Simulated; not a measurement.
# Si2Br3: what a guessed cell relaxes into, part 3 of 3

Where does this trial cell of Si2Br3 go when cell and atoms are let free?

DFT PBE+D3(BJ), scalar-relativistic, plane waves, PAW.

## Step 5: The same system, input altered

input.yaml

```yaml
crystal:
  lattice:
    - [4.2912779193, 0.0, 0.0]
    - [-2.1456389596, 3.7163556928, 0.0]
    - [0.0, 0.0, 8.911287545]
  atoms:
    - { symbol: Si, position: [0.3333333333, 0.6666666667, 0.8109983676] }
    - { symbol: Si, position: [0.6666666667, 0.3333333333, 0.1890016324] }
    - { symbol: Br, position: [0.6666666667, 0.3333333333, 0.6682677632] }
    - { symbol: Br, position: [0.0, 0.0, 0.0] }
    - { symbol: Br, position: [0.3333333333, 0.6666666667, 0.3317322368] }
basis:
  ecutwfc: "80 eV"
kpoints:
  mp_grid: { grid: [12, 12, 4] }
hamiltonian:
  xc: pbe
  dispersion: d3bj
scf:
  occupations: { method: gaussian, width: 0.1 }
  max_iter: 75
output:
  forces: true
  eigenvalues: true
  stress: true
```

The run is started by

```bash
$ dft run input.yaml --threads 1 --pin off --max-ram 2048MiB --backend cpu --events-out ev --progress --plain --runs-dir out
```

The log of the run (excerpt; [...] marks lines left out):

```text
Warning: basis.ecutwfc = 80 eV is below the records' recommended 420 eV, and the density's cutoff is lower with it unless basis.ecutrho_ratio is high enough to keep the records' density cutoff: compare with a run at a higher cutoff
Warning: RAYON_NUM_THREADS=1 ignored (pool sized by the plan → 1); use --threads N
[...]
Pseudopotentials: kind: paw
Pseudopotential: Si, paw, valence charge 4, recommended cutoff 420 eV (normal), Si.paw
Pseudopotential: Br, paw, valence charge 7, recommended cutoff 420 eV (normal), Br.paw
Functional definition: PBE
[...]
Crystal: 5 atoms, lattice volume = 142.116 Å³
[...]
WARN: dispersion: an atom stands within reach of a switch of its C6 between two reference coordination numbers of its element: through that C6 alone, e_disp changes by 0.025 eV or more while the distances to its neighbours run over a stretch of 0.05 Å that contains this geometry (sites [...]
--- Forces (eV/Å), atoms counted from 1 ---
  atom   1  Si     0.00000000     0.00000000     0.16241588
  atom   2  Si    -0.00000000    -0.00000000    -0.16241588
  atom   3  Br    -0.00000000    -0.00000000    -0.16843707
  atom   4  Br     0.00000000    -0.00000000     0.00000000
  atom   5  Br     0.00000000     0.00000000     0.16843707
[...]
--- Stress (GPa, compression-positive) ---
        2.737289      -0.000000      -0.000000
       -0.000000       2.737289       0.000000
       -0.000000       0.000000      -0.705098
  P = ⅓ Tr σ = 1.5898 GPa (15.898 kbar)
--- Band table (eV; the first three rows and the last of 69) ---
  k-point 0: bands = ["-8.9210", "-8.2179", "-7.9443", "-2.5480", "-1.4382", "0.7372", "0.7372", "0.8526", "0.8526", "1.0225", "1.0225", "1.6108", "1.7721", "2.9093", "4.9485", "5.7086", "5.7086", "6.3458", "6.8940", "6.8940"]
[...]
```

Run time: 1.2 s. Hardware: 1 thread of Arm Neoverse V2, shared host; peak memory 0.27 GiB.

## Step 6: Checking the result

The run converged and reported no error, with warnings (cutoff below recommended, dispersion switch in reach). Its log warns: «basis.ecutwfc = 80 eV is below the records' recommended 420 eV ...»

The suspect setting: basis.ecutwfc is 80 eV. The cutoff lies far under what these potentials need. The potentials' recommended cutoff is 420 eV.

To undo it: set basis.ecutwfc to 420.

```tsv
run	ending	energy change	pressure (GPa)	gap (eV)	force (eV/Å)	cycles	time
step 4	converged	0	0.0	0.00	0.00	-	68 s
altered	converged	+8.40 eV/atom	1.6	0.00	0.17	9	1.2 s
```

Changing the cutoff moves the energy by +8.40 eV/atom, and the pressure goes from 0.0 to 1.6 GPa and the largest force goes from 0.00 to 0.17 eV/Å. The lower cutoff gives the higher energy: the smaller basis describes the state less well. The log warns that the cutoff is under what these potentials recommend, so the shift is basis error.

## Step 7: Summary of results

What follows sums up all 3 parts. Changes of volume or cell count from the first structure of part 1.

```
                              quantity                                                                       value
symmetry at the end (tolerance 0.05 Å)                                                 space group P-3m1 (No. 164)
                     conventional cell  a = 4.291 Å, b = 4.291 Å, c = 8.911 Å, α = 90.00°, β = 90.00°, γ = 120.00°
                                volume                                                               28.42 Å³/atom
              energy over the elements                                                               +0.11 eV/atom
                       gap on the mesh                                                                none (metal)
```

In words: The space group P-3m1 (No. 164) is kept, and the volume per atom grows by 30.2 % from the first guess. The formation energy is positive, so the separate elements lie lower. No finished test with a distortion of lower symmetry is shown, so the end may be a saddle point. Near these geometries the D3 coefficients change with coordination, as the log warns; steps in energy, slope or pressure can stem from that. Spin polarisation is off in the runs that give these values; a magnetic solution could lie lower.
